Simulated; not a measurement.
# SrRhN2: from a guess to a relaxed structure, part 2 of 4

Aim: relax a trial structure of SrRhN2 and see where it ends.

DFT PBE, scalar-relativistic, plane waves, PAW. Earlier steps stand in the parts before.

## 3. A loose first relaxation

input.yaml

```yaml
crystal:
  lattice:
    - [3.433843, 0.0, 0.0]
    - [0.0, 3.433843, 0.0]
    - [0.0, 0.0, 17.0]
  atoms:
    - { symbol: Sr, position: [0.5, 0.5, 0.5] }
    - { symbol: Rh, position: [0.0, 0.0, 0.5], spin: 1.0 }
    - { symbol: "N", position: [0.0, 0.0, 0.585144] }
    - { symbol: "N", position: [0.0, 0.0, 0.414856] }
  periodic: [true, true, false]
basis:
  ecutwfc: 420
kpoints:
  mp_grid: { grid: [6, 6, 1] }
hamiltonian:
  xc: pbe
scf:
  occupations: { method: gaussian, width: 0.1 }
  lower_state_search: "off"
output:
  forces: true
  stress: true
  eigenvalues: true
  populations: true
magnetization:
  spin_polarized: true
relax:
  adjacent_minimum: "off"
  f_tol: 0.04
  max_steps: 70
  cell: { stress_2d_tol: 0.16 }
```

On the command line:

```
$ dft run input.yaml --threads 1 --pin off --max-ram 2560MiB --backend cpu --events-out ev --progress --plain --runs-dir out
```

What it wrote:

```text
Warning: crystal.periodic: the lattice vector that does not repeat stood 0.000° off the slab's normal, 17.000 Å along it as the deck builds it. The run solves the slab on a vector along the normal, 29.590 Å long, with every atom where it was (on the deck's vector they left 14.11 Å outside them, and the widest stretch free of ions among them is 1.45 Å). A fractional position that the run reports is one of the run's cell, which starts as this one, and not of the deck's: it goes into a deck with that cell's vectors. The slab on that cell runs as it stands in a deck that lists each atom with its symbol and moment, types crystal.periodic and leaves out crystal.checkpoint, crystal.saddle_side, crystal.structure_sha256, crystal.space_group, crystal.setting, crystal.reduce_to_primitive, crystal.supercell, crystal.defects and each atom's wyckoff. Where those keys changed the vectors of the plane, lay the indices of each lattice_plane and lattice_line anew on these rows. Along the normal they count this vector already. An outside_sphere can name other atoms there (type this run's as sites). In the order of the run's atom list the slab is: crystal.lattice: [[3.433843, 0.0, 0.0], [0.0, 3.433843, 0.0], [0.0, 0.0, 29.589792000000003]]; position: [0.5, 0.5, 0.2872612284668983]; position: [0.0, 0.0, 0.2872612284668983]; position: [0.0, 0.0, 0.33617836854006944]; position: [0.0, 0.0, 0.23834408839372712];
Warning: RAYON_NUM_THREADS=1 ignored (pool sized by the plan → 1); use --threads N
crystal.periodic: the lattice vector that does not repeat stood 0.000° off the slab's normal, 17.000 Å along it as the deck builds it. The run solves the slab on a vector along the normal, 29.590 Å long, with every atom where it was (on the deck's vector they left 14.11 Å outside them, and the widest stretch free of ions among them is 1.45 Å). A fractional position that the run reports is one of the run's cell, which starts as this one, and not of the deck's: it goes into a deck with that cell's vectors. The slab on that cell runs as it stands in a deck that lists each atom with its symbol and moment, types crystal.periodic and leaves out crystal.checkpoint, crystal.saddle_side, crystal.structure_sha256, crystal.space_group, crystal.setting, crystal.reduce_to_primitive, crystal.supercell, crystal.defects and each atom's wyckoff. Where those keys changed the vectors of the plane, lay the indices of each lattice_plane and lattice_line anew on these rows. Along the normal they count this vector already. An outside_sphere can name other atoms there (type this run's as sites). In the order of the run's atom list the slab is: crystal.lattice: [[3.433843, 0.0, 0.0], [0.0, 3.433843, 0.0], [0.0, 0.0, 29.589792000000003]]; position: [0.5, 0.5, 0.2872612284668983]; position: [0.0, 0.0, 0.2872612284668983]; position: [0.0, 0.0, 0.33617836854006944]; position: [0.0, 0.0, 0.23834408839372712];
Engine: dft, x86_64-unknown-linux-gnu
Pseudopotentials: kind: paw
Pseudopotential: Sr, paw, valence charge 10, recommended cutoff 420 eV (normal), Sr.paw
Pseudopotential: Rh, paw, valence charge 17, recommended cutoff 420 eV (normal), Rh.paw
Pseudopotential: N, paw, valence charge 5, recommended cutoff 420 eV (normal), N.paw
Functional definition: PBE
  parameter kappa = 0.804
  parameter beta = 0.06672455060314922
  exchange = pbe_x(kappa = kappa, mu = beta*pi^2/3)
  correlation = pbe_c(beta = beta)
Crystal: 4 atoms, lattice volume = 348.901 Å³
Basis set: ecut = 420 eV, 6823 PW (Γ), exchange–correlation on 48×48×400 points (8 copies of the dense FFT grid, shifted against one another)
Bands: 23, of which v1, the nominal top of the filled ones, is band 19 counted from 1 (18 counted from 0)
Symmetry: 16 space group operations
Space group: P4/mmm (ITA 123), of the structure as read, at distance tolerance 7.0e-5 Å
Magnetic group: BNS 123.339 (UNI 999), of the structure as read, at distance tolerance 7.0e-5 Å
k-points: 10 of 36
Non-local potential: Sr, projectors of the file, l = 0: 3, l = 1: 2, l = 2: 2
Non-local potential: Rh, projectors of the file, l = 0: 3, l = 1: 2, l = 2: 2, l = 3: 1
Non-local potential: N, projectors of the file, l = 0: 2, l = 1: 2, l = 2: 1
PAW form: soft (Blöchl's): semilocal exchange-correlation on the pseudo side does not see the compensation charge
PAW one-centre angular grid: Sr, 110 points (default); XC on 64 Gauss nodes
PAW one-centre angular grid: Rh, 590 points (default); XC on 64 Gauss nodes
PAW one-centre angular grid: N, 110 points (default); XC on 64 Gauss nodes
Initial density: superposition of atomic densities (neutral atoms: chi_scale 0, normalization atom)
Starting moments: Σ|m| = 1 μB on 1 of 4 sites
Initial wavefunctions: pseudopotential atomic-orbital guess
Functional: x = pbe(κ = 0.804, μ = 0.2195149727645171), c = pbe(β = 0.06672455060314922)
SCF iter   1: F=—  HF=-10702.719302 eV  |F-HF|=—  |Δ(HF+E_count)|=         —  Δρ=4.35e-2 (↑4.35e-2 ↓3.62e-2)  dr2=1.64e1  dr2_m=4.85e-1  M=0.174 μB ∫|m|=0.243 μB  β_m=0.30  ethr=3.10e-3  ⟨swp⟩=21.4  Hψ=5168  notcnv=0
preconditioner: auto → Resta (q_TF=auto, 1.877 Å⁻¹)  ε∞=1.7  [insulator: Δε(μ)=0.119 eV  Ē_g=12.693 eV  σ=0.100 eV  W_gap=0.60  n_scr=28 (ndim 8)  ℏωp=10.3 eV  f_vac=0.782  D(μ)=1.00/eV (n_scr^D=6)  ε∞_Penn≈1.7  vacuum switching on, ρ_ref=1.2e-2 e/Å³]
spin=Collinear: Resta preconditioning applied to the charge; magnetization (m = ρ↑ − ρ↓) channel mixes plain (no charge-response kernel on spin).
SCF iter   2: F=—  HF=-10699.867671 eV  |F-HF|=—  |Δ(HF+E_count)|=    2.85e0  Δρ=1.74e-2 (↑1.21e-2 ↓1.74e-2)  dr2=3.12e0  dr2_m=2.86e-1  M=0.220 μB ∫|m|=0.248 μB  β_m=0.30  ethr=3.10e-3  ⟨swp⟩=5.4  Hψ=1560  notcnv=0  defer=5
preconditioner: auto → LDOS  [metal: Δε(μ)=0.011 eV  Ē_g=12.553 eV  σ=0.100 eV  W_gap=0.06  n_scr=28 (ndim 8)  ℏωp=10.3 eV  f_vac=0.787  D(μ)=6.31/eV (n_scr^D=16)]
spin=Collinear: LDOS preconditioning applied to the charge; magnetization (m = ρ↑ − ρ↓) channel mixes plain (no charge-response kernel on spin).
SCF iter   3: F=—  HF=-10699.516113 eV  |F-HF|=—  |Δ(HF+E_count)|=   3.52e-1  Δρ=1.18e-2 (↑1.01e-2 ↓1.18e-2)  dr2=1.46e0  dr2_m=1.72e-1  M=0.355 μB ∫|m|=0.381 μB  β_m=0.30  ethr=3.10e-3  ⟨swp⟩=3.8  Hψ=977  notcnv=0
SCF iter   4: F=—  HF=-10699.404504 eV  |F-HF|=—  |Δ(HF+E_count)|=   1.12e-1  Δρ=1.27e-2 (↑1.27e-2 ↓9.06e-3)  dr2=1.49e0  dr2_m=8.01e-2  M=0.250 μB ∫|m|=0.276 μB  β_m=0.30  ethr=3.10e-3  ⟨swp⟩=3.8  Hψ=1195  notcnv=0
SCF iter   5: F=—  HF=-10699.318584 eV  |F-HF|=—  |Δ(HF+E_count)|=   8.59e-2  Δρ=1.01e-2 (↑3.46e-3 ↓1.01e-2)  dr2=6.46e-1  dr2_m=1.05e-1  M=0.569 μB ∫|m|=0.578 μB  β_m=0.30  ethr=3.10e-3  ⟨swp⟩=3.9  Hψ=1155  notcnv=0  defer=2
SCF iter   6: F=—  HF=-10699.350131 eV  |F-HF|=—  |Δ(HF+E_count)|=   3.15e-2  Δρ=1.10e-2 (↑2.78e-3 ↓1.10e-2)  dr2=6.06e-1  dr2_m=1.16e-1  M=0.747 μB ∫|m|=0.757 μB  β_m=0.30  ethr=1.75e-3  ⟨swp⟩=2.7  Hψ=863  notcnv=0  defer=2
SCF iter   7: F=—  HF=-10699.290097 eV  |F-HF|=—  |Δ(HF+E_count)|=   6.00e-2  Δρ=7.87e-3 (↑3.32e-3 ↓7.87e-3)  dr2=1.48e-1  dr2_m=9.38e-2  M=0.873 μB ∫|m|=0.881 μB  β_m=0.30  ethr=1.64e-3  ⟨swp⟩=2.6  Hψ=668  notcnv=0  defer=2
SCF iter   8: F=—  HF=-10699.306607 eV  |F-HF|=—  |Δ(HF+E_count)|=   1.65e-2  Δρ=4.27e-3 (↑4.27e-3 ↓1.54e-3)  dr2=6.80e-2  dr2_m=2.13e-2  M=0.748 μB ∫|m|=0.760 μB  β_m=0.30  ethr=3.99e-4  ⟨swp⟩=3.5  Hψ=1155  notcnv=0  defer=2
SCF iter   9: F=—  HF=-10699.306489 eV  |F-HF|=—  |Δ(HF+E_count)|=   1.18e-4  Δρ=3.79e-3 (↑2.77e-3 ↓3.79e-3)  dr2=8.73e-3  dr2_m=3.39e-2  M=0.860 μB ∫|m|=0.874 μB  β_m=0.30  ethr=1.84e-4  ⟨swp⟩=3.0  Hψ=801  notcnv=0  defer=2
SCF iter  10: F=—  HF=-10699.317362 eV  |F-HF|=—  |Δ(HF+E_count)|=   1.09e-2  Δρ=3.51e-3 (↑1.85e-3 ↓3.51e-3)  dr2=1.74e-2  dr2_m=2.24e-2  M=0.881 μB ∫|m|=0.898 μB  β_m=0.30  ethr=2.36e-5  ⟨swp⟩=3.2  Hψ=978  notcnv=0  defer=2
SCF iter  11: F=—  HF=-10699.320735 eV  |F-HF|=—  |Δ(HF+E_count)|=   3.37e-3  Δρ=2.21e-3 (↑1.68e-3 ↓2.21e-3)  dr2=2.14e-3  dr2_m=1.20e-2  M=0.879 μB ∫|m|=0.897 μB  β_m=0.30  ethr=2.36e-5  ⟨swp⟩=2.9  Hψ=742  notcnv=0  defer=2
Mixer restart at iter 11: flushing history
spin-set hold released at iteration 11 (site moments contracting): the magnetisation degrees of freedom join the quasi-Newton model from the next iteration; the mixer history was flushed
SCF iter  12: F=—  HF=-10699.324006 eV  |F-HF|=—  |Δ(HF+E_count)|=   3.27e-3  Δρ=1.78e-3 (↑1.22e-3 ↓1.78e-3)  dr2=2.13e-3  dr2_m=7.16e-3  M=0.884 μB ∫|m|=0.904 μB  β_m=0.63  ethr=5.79e-6  ⟨swp⟩=3.0  Hψ=944  notcnv=0  defer=2
SCF iter  13: F=—  HF=-10699.327908 eV  |F-HF|=—  |Δ(HF+E_count)|=   3.90e-3  Δρ=2.04e-4 (↑1.75e-4 ↓2.04e-4)  dr2=4.03e-4  dr2_m=2.24e-5  M=0.889 μB ∫|m|=0.917 μB  β_m=0.82  ethr=5.75e-6  ⟨swp⟩=3.6  Hψ=1053  notcnv=0  defer=2
SCF iter  14: F=—  HF=-10699.328367 eV  |F-HF|=—  |Δ(HF+E_count)|=   4.58e-4  Δρ=1.05e-4 (↑6.46e-5 ↓1.05e-4)  dr2=9.84e-5  dr2_m=3.32e-6  M=0.888 μB ∫|m|=0.917 μB  β_m=0.79  ethr=1.09e-6  ⟨swp⟩=3.3  Hψ=918  notcnv=0  defer=2
SCF iter  15: F=—  HF=-10699.328735 eV  |F-HF|=—  |Δ(HF+E_count)|=   3.68e-4  Δρ=3.18e-5 (↑3.13e-5 ↓3.18e-5)  dr2=9.37e-6  dr2_m=1.04e-6  M=0.888 μB ∫|m|=0.917 μB  β_m=0.90  ethr=2.66e-7  ⟨swp⟩=3.1  Hψ=869  notcnv=0  defer=2
SCF iter  16: F=—  HF=-10699.328746 eV  |F-HF|=—  |Δ(HF+E_count)|=   1.14e-5  Δρ=1.05e-5 (↑1.05e-5 ↓5.20e-6)  dr2=4.27e-7  dr2_m=1.05e-7  M=0.888 μB ∫|m|=0.917 μB  β_m=0.93  ethr=2.53e-8  ⟨swp⟩=3.4  Hψ=906  notcnv=0  defer=2
iter 17 did not close the SCF: its close was put off for a magnetic moment that had not settled (scf_convergence_deferred on its scf_iter line)
SCF iter  17: F=-10699.328747 eV  HF=-10699.328747 eV  |F-HF|=1.29e-7  |Δ(HF+E_count)|=   9.02e-7  Δρ=2.13e-6 (↑2.13e-6 ↓1.79e-6)  dr2=1.13e-8  dr2_m=8.90e-9  M=0.888 μB ∫|m|=0.917 μB  β_m=0.96  ethr=2.70e-10  ⟨swp⟩=13.6  Hψ=4136  notcnv=0
SCF iter  18: F=-10699.328747 eV  HF=-10699.328747 eV  |F-HF|=3.99e-8  |Δ(HF+E_count)|=   9.67e-8  Δρ=4.68e-7 (↑4.41e-7 ↓4.68e-7)  dr2=1.67e-9  dr2_m=9.40e-11  M=0.888 μB ∫|m|=0.917 μB  ethr=3.05e-11  ⟨swp⟩=4.4  Hψ=2023  notcnv=0
SCF 1 converged in 18 iterations: F = -10699.328747 eV  dr2 = 1.67e-9
relax step   1: F+E_penalty+E_count = -10699.32874721 eV  Δ(F+E_penalty+E_count) = +0.000e0 eV  max|allowed force component| = 2.862e1 eV/Å  Δτ_max = 0.0000 Å  P = +39.340 N/m  Ω = 348.901 Å³  fix = [c, alpha, beta]  reactions: c +0.000 N/m  (18 SCF iters, dr2 threshold 1.00e-7 eV, accepted)
[... from here on, the SCF cycles and remarks between the steps are left out ...]
relax step   2: F+E_penalty+E_count = -10707.75380983 eV  Δ(F+E_penalty+E_count) = -8.425e0 eV  max|allowed force component| = 6.385e0 eV/Å  Δτ_max = 0.1947 Å  P = +21.678 N/m  Ω = 383.756 Å³  energy of the carried Pulay correction = -1.429e-2 eV  fix = [c, alpha, beta]  reactions: c +0.000 N/m  (11 SCF iters, dr2 threshold 4.00e-7 eV, accepted)
relax step   3: F+E_penalty+E_count = -10709.50734660 eV  Δ(F+E_penalty+E_count) = -1.754e0 eV  max|allowed force component| = 2.710e0 eV/Å  Δτ_max = 0.0500 Å  P = +12.901 N/m  Ω = 420.451 Å³  energy of the carried Pulay correction = -2.794e-2 eV  fix = [c, alpha, beta]  reactions: c +0.000 N/m  (9 SCF iters, dr2 threshold 4.00e-7 eV, accepted)
relax step   4: F+E_penalty+E_count = -10710.36599664 eV  Δ(F+E_penalty+E_count) = -8.587e-1 eV  max|allowed force component| = 5.884e-1 eV/Å  Δτ_max = 0.0377 Å  P = +5.984 N/m  Ω = 458.834 Å³  energy of the carried Pulay correction = -4.091e-2 eV  fix = [c, alpha, beta]  reactions: c +0.000 N/m  (10 SCF iters, dr2 threshold 4.00e-7 eV, accepted)
relax step   5: F+E_penalty+E_count = -10710.62111715 eV  Δ(F+E_penalty+E_count) = -2.551e-1 eV  max|allowed force component| = 1.953e-1 eV/Å  Δτ_max = 0.0146 Å  P = +0.974 N/m  Ω = 495.079 Å³  energy of the carried Pulay correction = -5.210e-2 eV  fix = [c, alpha, beta]  reactions: c +0.000 N/m  (10 SCF iters, dr2 threshold 4.00e-7 eV, accepted)
relax step   6: F+E_penalty+E_count = -10710.62757371 eV  Δ(F+E_penalty+E_count) = -6.457e-3 eV  max|allowed force component| = 1.213e-1 eV/Å  Δτ_max = 0.0024 Å  P = +0.040 N/m  Ω = 502.426 Å³  energy of the carried Pulay correction = -5.425e-2 eV  fix = [c, alpha, beta]  reactions: c +0.000 N/m  (8 SCF iters, dr2 threshold 4.00e-7 eV, accepted)
relax step   7: F+E_penalty+E_count = -10710.62778063 eV  Δ(F+E_penalty+E_count) = -2.069e-4 eV  max|allowed force component| = 3.758e-2 eV/Å  Δτ_max = 0.0021 Å  P = -0.013 N/m  Ω = 502.887 Å³  energy of the carried Pulay correction = -5.438e-2 eV  fix = [c, alpha, beta]  reactions: c +0.000 N/m  (5 SCF iters, dr2 threshold 4.00e-7 eV, accepted)
relax step   8: F+E_penalty+E_count = -10711.08407650 eV  Δ(F+E_penalty+E_count) = -4.563e-1 eV  max|allowed force component| = 9.172e-2 eV/Å  Δτ_max = 0.0000 Å  P = +3.776 N/m  Ω = 502.887 Å³  fix = [c, alpha, beta]  reactions: c +0.000 N/m  stress off target by 3.78e0 N/m on what of the cell is left free  SCF on the basis re-selected at this cell (its energy is not comparable with the rows above)  (9 SCF iters)
relax step   9: F+E_penalty+E_count = -10711.24545065 eV  Δ(F+E_penalty+E_count) = -1.614e-1 eV  max|allowed force component| = 2.780e-2 eV/Å  Δτ_max = 0.0036 Å  P = +1.874 N/m  Ω = 531.794 Å³  energy of the carried Pulay correction = -8.878e-3 eV  fix = [c, alpha, beta]  reactions: c +0.000 N/m  (8 SCF iters, dr2 threshold 4.00e-7 eV, accepted)
relax step  10: F+E_penalty+E_count = -10711.29908952 eV  Δ(F+E_penalty+E_count) = -5.364e-2 eV  max|allowed force component| = 7.660e-2 eV/Å  Δτ_max = 0.0007 Å  P = +0.011 N/m  Ω = 569.272 Å³  energy of the carried Pulay correction = -2.676e-2 eV  fix = [c, alpha, beta]  reactions: c +0.000 N/m  (10 SCF iters, dr2 threshold 4.00e-7 eV, accepted)
relax step  11: F+E_penalty+E_count = -10711.29906151 eV  Δ(F+E_penalty+E_count) = +2.801e-5 eV  max|allowed force component| = 2.084e-3 eV/Å  Δτ_max = 0.0019 Å  P = -0.000 N/m  Ω = 569.586 Å³  energy of the carried Pulay correction = -2.693e-2 eV  fix = [c, alpha, beta]  reactions: c +0.000 N/m  (6 SCF iters, dr2 threshold 3.67e-7 eV, accepted)
relax step  12: F+E_penalty+E_count = -10711.33215238 eV  Δ(F+E_penalty+E_count) = -3.309e-2 eV  max|allowed force component| = 2.233e-3 eV/Å  Δτ_max = 0.0000 Å  P = +0.138 N/m  Ω = 569.586 Å³  fix = [c, alpha, beta]  reactions: c +0.000 N/m  stress off target by 1.38e-1 N/m on what of the cell is left free  SCF on the basis re-selected at this cell (its energy is not comparable with the rows above)  (12 SCF iters)
basis re-selected at this cell: Δ(F+E_penalty+E_count) = -3.309e-2 eV, ΔP = +0.139 N/m vs the last step (what re-selecting the basis moved, of the pressure what is left beyond the Pulay correction that the steps carried, after the strain that the cell walked since its last selection, with what the two solves' SCF thresholds leave and, on support functions, any second-order correction that the steps lacked; it is no measure of the basis error at this ecutwfc). This SCF's stress stands 1.38e-1 N/m from its target on what of the cell is left free (relax.cell.stress_2d_tol is 1.60e-1 N/m) and its largest allowed force component is 2.23e-3 eV/Å (relax.f_tol is 4.00e-2 eV/Å): within both
SCF converged after 12 iterations
Magnetization: 1.0000 μB (19.0000 up, 18.0000 down)
Absolute magnetization: 1.1324 μB (∫|ρ↑−ρ↓|, with the PAW one-centre terms)
Spin contamination: 0.0069 ħ² per cell (⟨S²⟩ above its minimum at these occupations)
Per-site moments (μB) at R_I (Å): [(-0.007263617254237791, 1.279728020357707), (-0.014418088981590478, 0.7152403364982012), (0.35674153586221363, 0.7152403364982012), (0.356741535862214, 0.7152403364982023)]
Free energy (F): -10711.332152 eV
Harris-Foulkes:  -10711.332152 eV  (|F-HF|=2.55e-11)
Internal energy: -10711.325906 eV  (E = F + TS)
E sigma→0 (E₀):  -10711.329029 eV
Entropy (-TS):   -0.006247 eV (-1.562 meV/atom)
Fermi energy:    -5.622604 eV
--- Per-component energies (eV) ---
  E_band       = -918.044485
  E_kinetic    = 1061.080432
  E_local      = -44365.129231  (includes V_loc(G=0)·N_el)
  E_nonlocal   = 648.233573
  E_hartree    = 21334.337558
  E_xc         = -509.504759
  E_vxc        = -585.004281  (∫ρ·V_xc dr)
  E_paw        = -6532.789320  (= ΣΔE_a)
  E_vpaw       = -345.900584  (= ΣTr[D̂ρ^β])
  E_aug_tail   = 0.001107  (compensation charges beyond the density's cutoff)
  E_ewald      = 17652.444733
  E_smearing   = -0.006247  (= −TS)
  E_closure    = -0.000000  (closes the sum)
  Σ components = -10711.332152   (vs F -10711.332152, Δ=0.00e0)
--- Forces (eV/Å), atoms counted from 1 ---
  atom   1  Sr    -0.00000000     0.00000000     0.00000000
  atom   2  Rh    -0.00000000     0.00000000     0.00000000
  atom   3  N      0.00000000     0.00000000    -0.00223295
  atom   4  N      0.00000000     0.00000000     0.00223295
  max |Σ_I F_I| component: 4.34e-19 eV/Å
--- 2D stress c σ (N/m, compression-positive) ---
        0.138335      -0.000000       0.000000
       -0.000000       0.138335       0.000000
        0.000000       0.000000       0.000000
  P = ½ c Tr σ = 0.1383 N/m
--- Band table (eV; the first three rows and the last of 20) ---
  k-point 0 ↑: bands = ["-84.6371", "-53.5599", "-52.0503", "-52.0503", "-40.8038", "-22.8991", "-22.7073", "-22.7073", "-20.1010", "-18.1846", "-10.7333", "-10.1629", "-10.1629", "-7.9831", "-7.8083", "-7.7416", "-6.9794", "-6.9794", "-6.9414", "-3.6987", "-3.6987", "-2.1310", "-1.4367"]
  k-point 1 ↑: bands = ["-84.6371", "-53.5598", "-52.0506", "-52.0503", "-40.8025", "-22.8968", "-22.7355", "-22.7100", "-20.0924", "-18.1817", "-10.7026", "-10.1948", "-10.1531", "-7.8921", "-7.7158", "-7.6701", "-6.9861", "-6.9334", "-6.8794", "-3.7850", "-3.6903", "-1.9437", "-1.6356"]
  k-point 2 ↑: bands = ["-84.6371", "-53.5598", "-52.0511", "-52.0503", "-40.8001", "-22.8922", "-22.7911", "-22.7154", "-20.0756", "-18.1760", "-10.6430", "-10.2577", "-10.1335", "-7.8025", "-7.5722", "-7.4976", "-7.0207", "-6.9174", "-6.3703", "-3.9325", "-3.6729", "-2.6042", "-1.7180"]
  k-point 9 ↓: bands = ["-84.6483", "-53.5536", "-52.0720", "-52.0720", "-40.8016", "-22.8841", "-22.7884", "-22.7884", "-19.3849", "-17.4219", "-10.2255", "-10.2255", "-9.7637", "-7.7888", "-7.1621", "-7.1621", "-7.1521", "-6.1423", "-5.4187", "-3.7787", "-3.7787", "-1.3643", "-0.8855"]
--- Relaxed structure (10 steps of the walk, 10 accepted, 2 SCFs on fresh bases) ---
  F+E_penalty+E_count = -10711.33215238 eV   max|allowed force component| = 2.233e-3 eV/Å   (the final SCF, on the basis selected at the relaxed cell)
  cell:  # Å, volume = 569.5861 Å³
    - [4.387415084942403, -5.2606735605098435e-33, 0.0]
    - [-5.2606735605098435e-33, 4.387415084942403, 0.0]
    - [0.0, 0.0, 29.589792000000003]
  atoms:
    - { symbol: Sr, position: [0.5, 0.5, 0.28726122846689833] }
    - { symbol: Rh, position: [-3.6817180468337375e-36, 4.647077869434494e-37, 0.28726122846689833] }
    - { symbol: N, position: [-3.1203031145410984e-36, 1.3778628673645554e-37, 0.34585967915111965] }
    - { symbol: N, position: [-7.103268198214789e-37, 4.664194178345856e-37, 0.22866277778267693] }
--- Löwdin populations: 4 sites ---
  site symbol       q [e]    m [muB]
     0     Sr      8.4110    -0.0139
     1     Rh     17.0355    -0.0363
     2      N      5.6028     0.5335
     3      N      5.6028     0.5335
  spilling = 0.009401 (of n_electrons = 37.000000)
```

Run time: 9.1 min. Hardware: 1 thread of Intel Xeon at 2.50GHz (Skylake/Cascade Lake), shared host; peak memory 0.84 GiB.

The steps of the relaxation:

| step | energy from step 1 (eV/cell) | largest force component (eV/Å) | area (Å²) |
| --- | --- | --- | --- |
| 1 | 0.0000 | 28.6163 | 11.791 |
| 2 | -8.4251 | 6.3853 | 12.969 |
| 3 | -10.1786 | 2.7103 | 14.209 |
| 4 | -11.0373 | 0.5884 | 15.507 |
| 5 | -11.2924 | 0.1953 | 16.731 |
| 6 | -11.2988 | 0.1213 | 16.980 |
| 7 | -11.2990 | 0.0376 | 16.995 |
| 8 | -11.7553 | 0.0917 | 16.995 |
| 9 | -11.9167 | 0.0278 | 17.972 |
| 10 | -11.9703 | 0.0766 | 19.239 |
| 11 | -11.9703 | 0.0021 | 19.249 |
| 12 | -12.0034 | 0.0022 | 19.249 |

Step 1 is the start. The plane-wave basis is chosen anew at steps 8, 12, where the geometry repeats and the energy can jump. The program itself set the box along c to 29.6 Å, to cut off the images.

|  | before | after |
| --- | --- | --- |
| a (Å) | 3.434 | 4.387 |
| b (Å) | 3.434 | 4.387 |
| γ (°) | 90.0 | 90.0 |
| area (Å²/atom) | 2.95 | 4.81 |
| thickness between outermost nuclei (Å) | 2.89 | 3.47 |
| shortest distance (Å) | 1.447 | 1.734 |
| layer group | p4/mmm (No. 61) | p4/mmm (No. 61) |

Per atom:

| atom | moment in the atom's sphere (μB) | Löwdin electrons |
| --- | --- | --- |
| Sr1 | -0.01 | 8.41 |
| Rh2 | -0.01 | 17.04 |
| N3 | 0.36 | 5.60 |
| N4 | 0.36 | 5.60 |

The Löwdin counts miss 0.35 of the 37 electrons, which the atomic orbitals do not span, so they are no charges.

(Part 2 of 4 ends here.)
